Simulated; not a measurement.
# TiCo: magnetic states, part 2 of 4

Aim, for TiCo: relax the cell, then find which magnetic order is lowest, then follow the energy without spin against volume.

DFT PBEsol, scalar-relativistic, plane waves, PAW. The steps go on from the part before.

**4. Relaxing cell and atoms**

The input, input.yaml:

```yaml
crystal:
  lattice:
    - [1.4869211109, 1.4869211109, 3.4925729812]
    - [1.4869211109, 3.4925729812, 1.4869211109]
    - [3.4925729812, 1.4869211109, 1.4869211109]
  atoms:
    - { symbol: Co, position: [0.0, 0.0, 0.0] }
    - { symbol: Ti, position: [0.5, 0.5, 0.5] }
basis:
  ecutwfc: 420
kpoints:
  mp_grid: { grid: [18, 18, 18] }
hamiltonian:
  xc: pbesol
scf:
  occupations: { method: gaussian, width: 0.1 }
output:
  forces: true
  stress: true
  eigenvalues: true
relax:
  adjacent_minimum: "off"
  f_tol: 0.01
  max_steps: 80
  cell: { stress_tol: 0.05 }
```

Launch:

```sh
$ dft run input.yaml --threads 1 --pin off --max-ram 2560MiB --backend cpu --events-out ev --progress --plain --runs-dir out
```

What it wrote:

```text
Warning: RAYON_NUM_THREADS=1 ignored (pool sized by the plan → 1); use --threads N
basis.fft_grid_basis auto: the FFT boxes are laid along the combinations [[1, 0, -1], [0, 1, -1], [0, 0, 1]] of the cell's own vectors, 2.836, 2.836 and 4.077 Å long. The dense box has 20×20×30 points. Along the cell's own vectors, as sized, it would have 30×30×30, 2.25 times as many. Of the 12 symmetry operations that the crystal satisfies within crystal.symmetry.tolerance (time reversal apart; of a slab, those that keep its plane) the dense box along the cell's own vectors carries 12, and the one as laid loses 8 of those. basis.fft_grid_basis: typed keeps the cell's own vectors: state it where this run's energies or levels are differenced outside the engine with another run's, or held beside a run that keeps those vectors.
Engine: dft, x86_64-unknown-linux-gnu
Pseudopotentials: kind: paw
Pseudopotential: Co, paw, valence charge 17, recommended cutoff 420 eV (normal), Co.paw
Pseudopotential: Ti, paw, valence charge 12, recommended cutoff 420 eV (normal), Ti.paw
Functional definition: PBEsol
  exchange = pbesol_x
  correlation = pbesol_c
Crystal: 2 atoms, lattice volume = 26.012 Å³
Basis set: ecut = 420 eV, 523 PW (Γ), FFT grids on a1−a3, a2−a3, a3, exchange–correlation on 40×40×60 points (8 copies of the dense FFT grid, shifted against one another)
Bands: 19, of which v1, the nominal top of the filled ones, is band 15 counted from 1 (14 counted from 0)
Symmetry: 12 space group operations
Space group: R-3m (ITA 166), of the structure as read, at distance tolerance 3.0e-5 Å
k-points: 580 of 5832
Non-local potential: Co, projectors of the file, l = 0: 3, l = 1: 2, l = 2: 3, l = 3: 1
Non-local potential: Ti, projectors of the file, l = 0: 3, l = 1: 2, l = 2: 3, l = 3: 1
PAW form: soft (Blöchl's): semilocal exchange-correlation on the pseudo side does not see the compensation charge
PAW frozen core: Co, regenerated for the run's functional, and the local potential with it (the file was generated under x = pbe(κ = 0.804, μ = 0.2195149727645171), c = pbe(β = 0.06672455060314922))
PAW frozen core: Ti, regenerated for the run's functional, and the local potential with it (the file was generated under x = pbe(κ = 0.804, μ = 0.2195149727645171), c = pbe(β = 0.06672455060314922))
PAW one-centre angular grid: Co, 590 points (default); XC on 64 Gauss nodes
PAW one-centre angular grid: Ti, 590 points (default); XC on 64 Gauss nodes
Initial density: superposition of atomic densities (neutral atoms: chi_scale 0, normalization atom), corrected by the library's trained network
Initial wavefunctions: pseudopotential atomic-orbital guess
Functional: x = pbesol(κ = 0.804, μ = 0.12345679012345678), c = pbesol(β = 0.046)
SCF iter   1: F=—  HF=-7567.079081 eV  |F-HF|=—  |Δ(HF+E_count)|=         —  Δρ=1.42e-2  dr2=2.44e-2  ethr=1.77e-3  ⟨swp⟩=3.7  Hψ=41660  notcnv=0
preconditioner: auto → none  [metal: Δε(μ)=0.001 eV  Ē_g=4.153 eV  σ=0.100 eV  W_gap=0.00  n_scr=8 (ndim 8)  ℏωp=26.3 eV  f_vac=0.000  D(μ)=2.03/eV (n_scr^D=22)  sad-step TF]
SCF iter   2: F=—  HF=-7567.072562 eV  |F-HF|=—  |Δ(HF+E_count)|=   6.52e-3  Δρ=7.69e-3  dr2=1.69e-2  ethr=8.40e-5  ⟨swp⟩=2.7  Hψ=22144  notcnv=0  defer=75
SCF iter   3: F=—  HF=-7567.070866 eV  |F-HF|=—  |Δ(HF+E_count)|=   1.70e-3  Δρ=3.81e-3  dr2=3.33e-3  ethr=5.83e-5  ⟨swp⟩=1.5  Hψ=11492  notcnv=0  defer=75
SCF iter   4: F=—  HF=-7567.070627 eV  |F-HF|=—  |Δ(HF+E_count)|=   2.39e-4  Δρ=4.45e-4  dr2=1.67e-5  ethr=1.15e-5  ⟨swp⟩=1.1  Hψ=10988  notcnv=0  defer=75
SCF iter   5: F=—  HF=-7567.070636 eV  |F-HF|=—  |Δ(HF+E_count)|=   8.30e-6  Δρ=8.25e-5  dr2=8.07e-7  ethr=5.76e-8  ⟨swp⟩=2.1  Hψ=15243  notcnv=0  defer=75
SCF iter   6: F=-7567.070636 eV  HF=-7567.070636 eV  |F-HF|=1.16e-9  |Δ(HF+E_count)|=   7.63e-8  Δρ=1.70e-5  dr2=3.21e-8  ethr=3.45e-10  ⟨swp⟩=5.8  Hψ=49176  notcnv=0
SCF 1 converged in 6 iterations: F = -7567.070636 eV  dr2 = 3.21e-8
relax step   1: F+E_penalty+E_count = -7567.07063569 eV  Δ(F+E_penalty+E_count) = +0.000e0 eV  max|allowed force component| = 2.019e-28 eV/Å  Δτ_max = 0.0000 Å  P = +0.035 GPa  Ω = 26.012 Å³  (6 SCF iters, dr2 threshold 1.00e-7 eV, accepted)
Crystal: 2 atoms, lattice volume = 26.035 Å³
Initial density: handed on by an earlier stage of this run
Initial wavefunctions: those handed on with the density
iter 1 solved again at ethr=1.67e-6 eV; its pass at ethr=3.10e-3 eV (dr2=4.86e-4 eV) is discarded
SCF iter   1: F=—  HF=-7567.070713 eV  |F-HF|=—  |Δ(HF+E_count)|=         —  Δρ=1.39e-3  dr2=4.87e-4  ethr=1.67e-6  ⟨swp⟩=2.1  Hψ=55085  notcnv=0
preconditioner: auto → none  [metal: Δε(μ)=0.001 eV  Ē_g=4.105 eV  σ=0.100 eV  W_gap=0.01  n_scr=8 (ndim 8)  ℏωp=26.2 eV  f_vac=0.000  D(μ)=2.06/eV (n_scr^D=22)]
SCF iter   2: F=—  HF=-7567.070698 eV  |F-HF|=—  |Δ(HF+E_count)|=   1.44e-5  Δρ=4.10e-4  dr2=4.80e-5  ethr=1.67e-6  ⟨swp⟩=1.0  Hψ=11020  notcnv=0
SCF iter   3: F=—  HF=-7567.070689 eV  |F-HF|=—  |Δ(HF+E_count)|=   9.38e-6  Δρ=2.16e-4  dr2=1.05e-5  ethr=1.65e-7  ⟨swp⟩=1.1  Hψ=11095  notcnv=0
iter 4 did not close the SCF: its close was put off for the readings that it lacked (scf_convergence_deferred on its scf_iter line)
SCF iter   4: F=-7567.070688 eV  HF=-7567.070688 eV  |F-HF|=1.21e-7  |Δ(HF+E_count)|=   5.11e-7  Δρ=3.37e-5  dr2=1.55e-7  ethr=3.62e-8  ⟨swp⟩=1.0  Hψ=11030  notcnv=0
iter 5 did not close the SCF: its close was put off for the readings that it lacked (scf_convergence_deferred on its scf_iter line)
SCF iter   5: F=-7567.070688 eV  HF=-7567.070688 eV  |F-HF|=3.26e-9  |Δ(HF+E_count)|=   5.59e-8  Δρ=1.18e-5  dr2=1.11e-8  ethr=5.36e-10  ⟨swp⟩=2.1  Hψ=18401  notcnv=0
SCF iter   6: F=-7567.070688 eV  HF=-7567.070688 eV  |F-HF|=3.43e-10  |Δ(HF+E_count)|=   2.88e-9  Δρ=2.08e-6  dr2=5.91e-10  ethr=3.84e-11  ⟨swp⟩=2.0  Hψ=32425  notcnv=0
SCF 2 converged in 6 iterations: F = -7567.070688 eV  dr2 = 5.91e-10
relax step   2: F+E_penalty+E_count = -7567.07068834 eV  Δ(F+E_penalty+E_count) = -5.266e-5 eV  max|allowed force component| = 1.709e-29 eV/Å  Δτ_max = 0.0000 Å  P = -0.085 GPa  Ω = 26.035 Å³  energy of the carried Pulay correction = -1.005e-5 eV  (6 SCF iters, dr2 threshold 1.68e-7 eV, accepted)
Crystal: 2 atoms, lattice volume = 26.015 Å³
iter 1 solved again at ethr=1.53e-7 eV; its pass at ethr=3.10e-3 eV (dr2=4.45e-5 eV) is discarded
SCF iter   1: F=—  HF=-7567.070712 eV  |F-HF|=—  |Δ(HF+E_count)|=         —  Δρ=3.94e-4  dr2=4.04e-5  ethr=1.53e-7  ⟨swp⟩=2.0  Hψ=55147  notcnv=0
preconditioner: auto → none  [metal: Δε(μ)=0.003 eV  Ē_g=4.108 eV  σ=0.100 eV  W_gap=0.02  n_scr=8 (ndim 8)  ℏωp=26.2 eV  f_vac=0.000  D(μ)=2.06/eV (n_scr^D=22)]
SCF iter   2: F=—  HF=-7567.070710 eV  |F-HF|=—  |Δ(HF+E_count)|=   2.07e-6  Δρ=1.44e-4  dr2=4.89e-6  ethr=1.39e-7  ⟨swp⟩=1.0  Hψ=11020  notcnv=0
SCF iter   3: F=—  HF=-7567.070709 eV  |F-HF|=—  |Δ(HF+E_count)|=   1.55e-7  Δρ=5.91e-5  dr2=8.84e-7  ethr=1.69e-8  ⟨swp⟩=1.0  Hψ=11020  notcnv=0
iter 4 did not close the SCF: its close was put off for the readings that it lacked (scf_convergence_deferred on its scf_iter line)
SCF iter   4: F=-7567.070709 eV  HF=-7567.070709 eV  |F-HF|=1.12e-9  |Δ(HF+E_count)|=   2.76e-8  Δρ=5.18e-6  dr2=3.46e-9  ethr=3.05e-9  ⟨swp⟩=1.0  Hψ=11020  notcnv=0
iter 5 did not close the SCF: its close was put off for the readings that it lacked (scf_convergence_deferred on its scf_iter line)
SCF iter   5: F=-7567.070709 eV  HF=-7567.070709 eV  |F-HF|=2.87e-10  |Δ(HF+E_count)|=   1.16e-9  Δρ=1.70e-6  dr2=4.42e-10  ethr=1.19e-11  ⟨swp⟩=2.0  Hψ=16907  notcnv=0
SCF iter   6: F=-7567.070709 eV  HF=-7567.070709 eV  |F-HF|=5.46e-12  |Δ(HF+E_count)|=  1.46e-11  Δρ=4.39e-7  dr2=2.05e-11  ethr=1.52e-12  ⟨swp⟩=1.0  Hψ=28773  notcnv=0
SCF 3 converged in 6 iterations: F = -7567.070709 eV  dr2 = 2.05e-11
relax step   3: F+E_penalty+E_count = -7567.07070936 eV  Δ(F+E_penalty+E_count) = -2.102e-5 eV  max|allowed force component| = 5.785e-30 eV/Å  Δτ_max = 0.0000 Å  P = +0.082 GPa  Ω = 26.015 Å³  energy of the carried Pulay correction = +1.665e-6 eV  (6 SCF iters, dr2 threshold 1.01e-7 eV, accepted)
Crystal: 2 atoms, lattice volume = 26.026 Å³
iter 1 solved again at ethr=1.25e-9 eV; its pass at ethr=3.10e-3 eV (dr2=3.62e-7 eV) is discarded
SCF iter   1: F=—  HF=-7567.070707 eV  |F-HF|=—  |Δ(HF+E_count)|=         —  Δρ=5.68e-5  dr2=4.88e-7  ethr=1.25e-9  ⟨swp⟩=3.0  Hψ=62510  notcnv=0
preconditioner: auto → none  [metal: Δε(μ)=0.005 eV  Ē_g=4.104 eV  σ=0.100 eV  W_gap=0.03  n_scr=8 (ndim 8)  ℏωp=26.2 eV  f_vac=0.000  D(μ)=2.06/eV (n_scr^D=22)]
iter 2 did not close the SCF: its close was put off for the readings that it lacked (scf_convergence_deferred on its scf_iter line)
SCF iter   2: F=-7567.070707 eV  HF=-7567.070707 eV  |F-HF|=1.94e-9  |Δ(HF+E_count)|=   7.60e-8  Δρ=1.42e-5  dr2=2.62e-8  ethr=1.25e-9  ⟨swp⟩=2.0  Hψ=14226  notcnv=0
iter 3 did not close the SCF: its close was put off for the readings that it lacked (scf_convergence_deferred on its scf_iter line)
SCF iter   3: F=-7567.070707 eV  HF=-7567.070707 eV  |F-HF|=1.72e-9  |Δ(HF+E_count)|=   1.11e-8  Δρ=4.61e-6  dr2=1.89e-9  ethr=9.03e-11  ⟨swp⟩=2.0  Hψ=14542  notcnv=0
iter 4 did not close the SCF: its close was put off for the readings that it lacked (scf_convergence_deferred on its scf_iter line)
SCF iter   4: F=-7567.070707 eV  HF=-7567.070707 eV  |F-HF|=8.75e-10  |Δ(HF+E_count)|=   3.52e-9  Δρ=3.12e-6  dr2=1.50e-9  ethr=6.51e-12  ⟨swp⟩=2.0  Hψ=19491  notcnv=0
iter 5 did not close the SCF: its close was put off for the readings that it lacked (scf_convergence_deferred on its scf_iter line)
SCF iter   5: F=-7567.070707 eV  HF=-7567.070707 eV  |F-HF|=8.09e-11  |Δ(HF+E_count)|=  2.73e-12  Δρ=9.93e-7  dr2=7.55e-11  ethr=5.16e-12  ⟨swp⟩=1.0  Hψ=11020  notcnv=0
SCF iter   6: F=-7567.070707 eV  HF=-7567.070707 eV  |F-HF|=0.00e0  |Δ(HF+E_count)|=  3.73e-11  Δρ=1.02e-7  dr2=1.41e-12  ethr=1.00e-12  ⟨swp⟩=1.0  Hψ=24362  notcnv=0
SCF 4 converged in 6 iterations: F = -7567.070707 eV  dr2 = 1.41e-12
relax step   4: F+E_penalty+E_count = -7567.07070704 eV  Δ(F+E_penalty+E_count) = +2.322e-6 eV  max|allowed force component| = 3.261e-29 eV/Å  Δτ_max = 0.0000 Å  P = -0.001 GPa  Ω = 26.026 Å³  energy of the carried Pulay correction = -4.364e-6 eV  (6 SCF iters, dr2 threshold 3.48e-8 eV, accepted)
Initial wavefunctions: pseudopotential atomic-orbital guess (no wavefunctions were taken with the density)
iter 1 solved again at ethr=6.32e-9 eV; its pass at ethr=3.10e-3 eV (dr2=1.83e-6 eV) is discarded
SCF iter   1: F=—  HF=-7567.070710 eV  |F-HF|=—  |Δ(HF+E_count)|=         —  Δρ=6.39e-6  dr2=1.76e-9  ethr=6.32e-9  ⟨swp⟩=3.9  Hψ=79701  notcnv=0
preconditioner: auto → none  [metal: Δε(μ)=0.005 eV  Ē_g=4.105 eV  σ=0.100 eV  W_gap=0.03  n_scr=8 (ndim 8)  ℏωp=26.2 eV  f_vac=0.000  D(μ)=2.06/eV (n_scr^D=22)]
SCF iter   2: F=—  HF=-7567.070710 eV  |F-HF|=—  |Δ(HF+E_count)|=   4.63e-8  Δρ=3.02e-6  dr2=3.90e-10  ethr=6.08e-12  ⟨swp⟩=2.6  Hψ=19217  notcnv=0
SCF iter   3: F=—  HF=-7567.070710 eV  |F-HF|=—  |Δ(HF+E_count)|=  7.19e-11  Δρ=6.93e-7  dr2=6.27e-11  ethr=1.35e-12  ⟨swp⟩=2.6  Hψ=18273  notcnv=0
iter 4 did not close the SCF: its close was put off for the readings that it lacked (scf_convergence_deferred on its scf_iter line)
SCF iter   4: F=-7567.070710 eV  HF=-7567.070710 eV  |F-HF|=0.00e0  |Δ(HF+E_count)|=  1.27e-11  Δρ=8.08e-8  dr2=1.08e-12  ethr=1.00e-12  ⟨swp⟩=1.0  Hψ=11050  notcnv=0
iter 5 did not close the SCF: its close was put off for the readings that it lacked (scf_convergence_deferred on its scf_iter line)
SCF iter   5: F=-7567.070710 eV  HF=-7567.070710 eV  |F-HF|=9.09e-13  |Δ(HF+E_count)|=  2.73e-12  Δρ=5.13e-8  dr2=3.76e-13  ethr=1.00e-12  ⟨swp⟩=1.0  Hψ=11020  notcnv=0
iter 6 did not close the SCF: its close was put off for the readings that it lacked (scf_convergence_deferred on its scf_iter line)
SCF iter   6: F=-7567.070710 eV  HF=-7567.070710 eV  |F-HF|=9.09e-13  |Δ(HF+E_count)|=  9.09e-13  Δρ=9.59e-9  dr2=1.28e-14  ethr=1.00e-12  ⟨swp⟩=1.0  Hψ=11020  notcnv=0
iter 7 did not close the SCF: its close was put off for the readings that it lacked (scf_convergence_deferred on its scf_iter line)
SCF iter   7: F=-7567.070710 eV  HF=-7567.070710 eV  |F-HF|=2.73e-12  |Δ(HF+E_count)|=  2.73e-12  Δρ=1.54e-9  dr2=5.77e-16  ethr=1.00e-12  ⟨swp⟩=1.0  Hψ=11020  notcnv=0
SCF iter   8: F=-7567.070710 eV  HF=-7567.070710 eV  |F-HF|=3.64e-12  |Δ(HF+E_count)|=  9.09e-13  Δρ=4.22e-10  dr2=3.98e-17  ethr=1.00e-12  ⟨swp⟩=2.0  Hψ=26935  notcnv=0
SCF 5 converged in 8 iterations: F = -7567.070710 eV  dr2 = 3.98e-17
relax step   5: F+E_penalty+E_count = -7567.07070993 eV  Δ(F+E_penalty+E_count) = -2.894e-6 eV  max|allowed force component| = 2.367e-29 eV/Å  Δτ_max = 0.0000 Å  P = -0.001 GPa  Ω = 26.026 Å³  stress off target by 2.80e-3 GPa  SCF on the basis re-selected at this cell (its energy is not comparable with the rows above)  (8 SCF iters)
basis re-selected at this cell: Δ(F+E_penalty+E_count) = -2.894e-6 eV, ΔP = +0.000 GPa vs the last step (what re-selecting the basis moved, of the pressure what is left beyond the Pulay correction that the steps carried, after the strain that the cell walked since its last selection, with what the two solves' SCF thresholds leave and, on support functions, any second-order correction that the steps lacked; it is no measure of the basis error at this ecutwfc). This SCF's stress stands 2.80e-3 GPa from its target on what of the cell is left free (relax.cell.stress_tol is 5.00e-2 GPa) and its largest allowed force component is 2.37e-29 eV/Å (relax.f_tol is 1.00e-2 eV/Å): within both
SCF converged after 8 iterations
Free energy (F): -7567.070710 eV
Harris-Foulkes:  -7567.070710 eV  (|F-HF|=3.64e-12)
Internal energy: -7567.060406 eV  (E = F + TS)
E sigma→0 (E₀):  -7567.065558 eV
Entropy (-TS):   -0.010304 eV (-5.152 meV/atom)
Fermi energy:    16.717252 eV
--- Per-component energies (eV) ---
  E_band       = -390.875267
  E_kinetic    = 732.523853
  E_local      = -3893.493553  (includes V_loc(G=0)·N_el)
  E_nonlocal   = 465.635649
  E_hartree    = 1647.158371
  E_xc         = -255.914381
  E_vxc        = -327.978264  (∫ρ·V_xc dr)
  E_paw        = -2507.098040  (= ΣΔE_a)
  E_vpaw       = -661.879868  (= ΣTr[D̂ρ^β])
  E_aug_tail   = 0.000175  (compensation charges beyond the density's cutoff)
  E_ewald      = -3756.200283
  E_core_change = 0.327804  (= ΣΔE_core)
  E_smearing   = -0.010304  (= −TS)
  E_closure    = -0.000000  (closes the sum)
  Σ components = -7567.070710   (vs F -7567.070710, Δ=0.00e0)
--- Forces (eV/Å), atoms counted from 1 ---
  atom   1  Co    -0.00000000    -0.00000000    -0.00000000
  atom   2  Ti     0.00000000    -0.00000000     0.00000000
  max |Σ_I F_I| component: 5.36e-29 eV/Å
--- Stress (GPa, compression-positive) ---
       -0.000660      -0.001072      -0.001072
       -0.001072      -0.000660      -0.001072
       -0.001072      -0.001072      -0.000660
  P = ⅓ Tr σ = -0.0007 GPa (-0.007 kbar)
--- Band table (eV; the first three rows and the last of 580) ---
  k-point 0: bands = ["-77.8055", "-41.4445", "-41.1141", "-41.1141", "-39.7745", "-16.2013", "-15.7771", "-15.7771", "9.1703", "12.8686", "14.7723", "14.7723", "15.0502", "15.0502", "17.3591", "18.4420", "18.4420", "19.8524", "20.1135"]
  k-point 1: bands = ["-77.8053", "-41.4444", "-41.1163", "-41.1146", "-39.7705", "-16.1990", "-15.7981", "-15.7819", "9.2648", "12.9253", "14.7597", "14.7957", "15.0041", "15.0824", "17.3709", "18.3687", "18.4830", "19.1881", "20.0676"]
  k-point 2: bands = ["-77.8048", "-41.4439", "-41.1228", "-41.1159", "-39.7593", "-16.1923", "-15.8581", "-15.7955", "9.5435", "13.0892", "14.7233", "14.8623", "14.8772", "15.1767", "17.3829", "18.1604", "18.5373", "18.6059", "19.9345"]
  k-point 579: bands = ["-77.8054", "-41.4725", "-41.1141", "-41.1141", "-39.7403", "-16.2506", "-15.7809", "-15.7809", "11.5322", "12.2772", "15.1368", "15.3156", "15.3156", "15.7322", "15.7322", "17.5313", "17.5313", "17.6946", "19.1568"]
--- Relaxed structure (4 steps of the walk, 4 accepted, 1 SCFs on fresh bases) ---
  F+E_penalty+E_count = -7567.07070993 eV   max|allowed force component| = 2.367e-29 eV/Å   (the final SCF, on the basis selected at the relaxed cell)
  cell:  # Å, volume = 26.0260 Å³
    - [1.4820190411305916, 1.4820190411305916, 3.490112271466478]
    - [1.4820190411305916, 3.4901122714664776, 1.4820190411305916]
    - [3.4901122714664776, 1.4820190411305916, 1.4820190411305916]
  atoms:
    - { symbol: Co, position: [4.993813062418011e-35, -4.458661303049067e-35, 5.512698890681085e-35] }
    - { symbol: Ti, position: [0.49999999999999956, 0.5, 0.5000000000000004] }
```

Wall time 2.6 min (1 thread of AMD EPYC (Zen 3), shared host); peak memory 0.59 GiB.

Relaxation path:

| step | energy from step 1 (eV/cell) | largest force component (eV/Å) | pressure (GPa) | volume (Å³) |
| --- | --- | --- | --- | --- |
| 1 | 0.0000 | 0.0000 | 0.03 | 26.01 |
| 2 | -0.0001 | 0.0000 | -0.08 | 26.04 |
| 3 | -0.0001 | 0.0000 | 0.08 | 26.01 |
| 4 | -0.0001 | 0.0000 | 0.00 | 26.03 |
| 5 | -0.0001 | 0.0000 | 0.00 | 26.03 |

Step 1 is the start. Step 5 repeats the geometry before it on a plane-wave basis chosen anew for that cell, so its energy need not be comparable with the rows above.

Lengths and angles in the start's conventional setting:

|  | before | after | change |
| --- | --- | --- | --- |
| a (Å) | 2.836 | 2.840 | +0.1 % |
| b (Å) | 2.836 | 2.840 | +0.1 % |
| c (Å) | 11.200 | 11.179 | -0.2 % |
| volume (Å³/atom) | 13.01 | 13.01 | +0.1 % |
| shortest distance (Å) | 2.483 | 2.482 | -0.1 % |
| space group (0.01 Å) | R-3m | R-3m | same |

Forces and stress were held to the start's 12 operations: a distortion of lower symmetry was not tested.

[end of part 2 of 4]
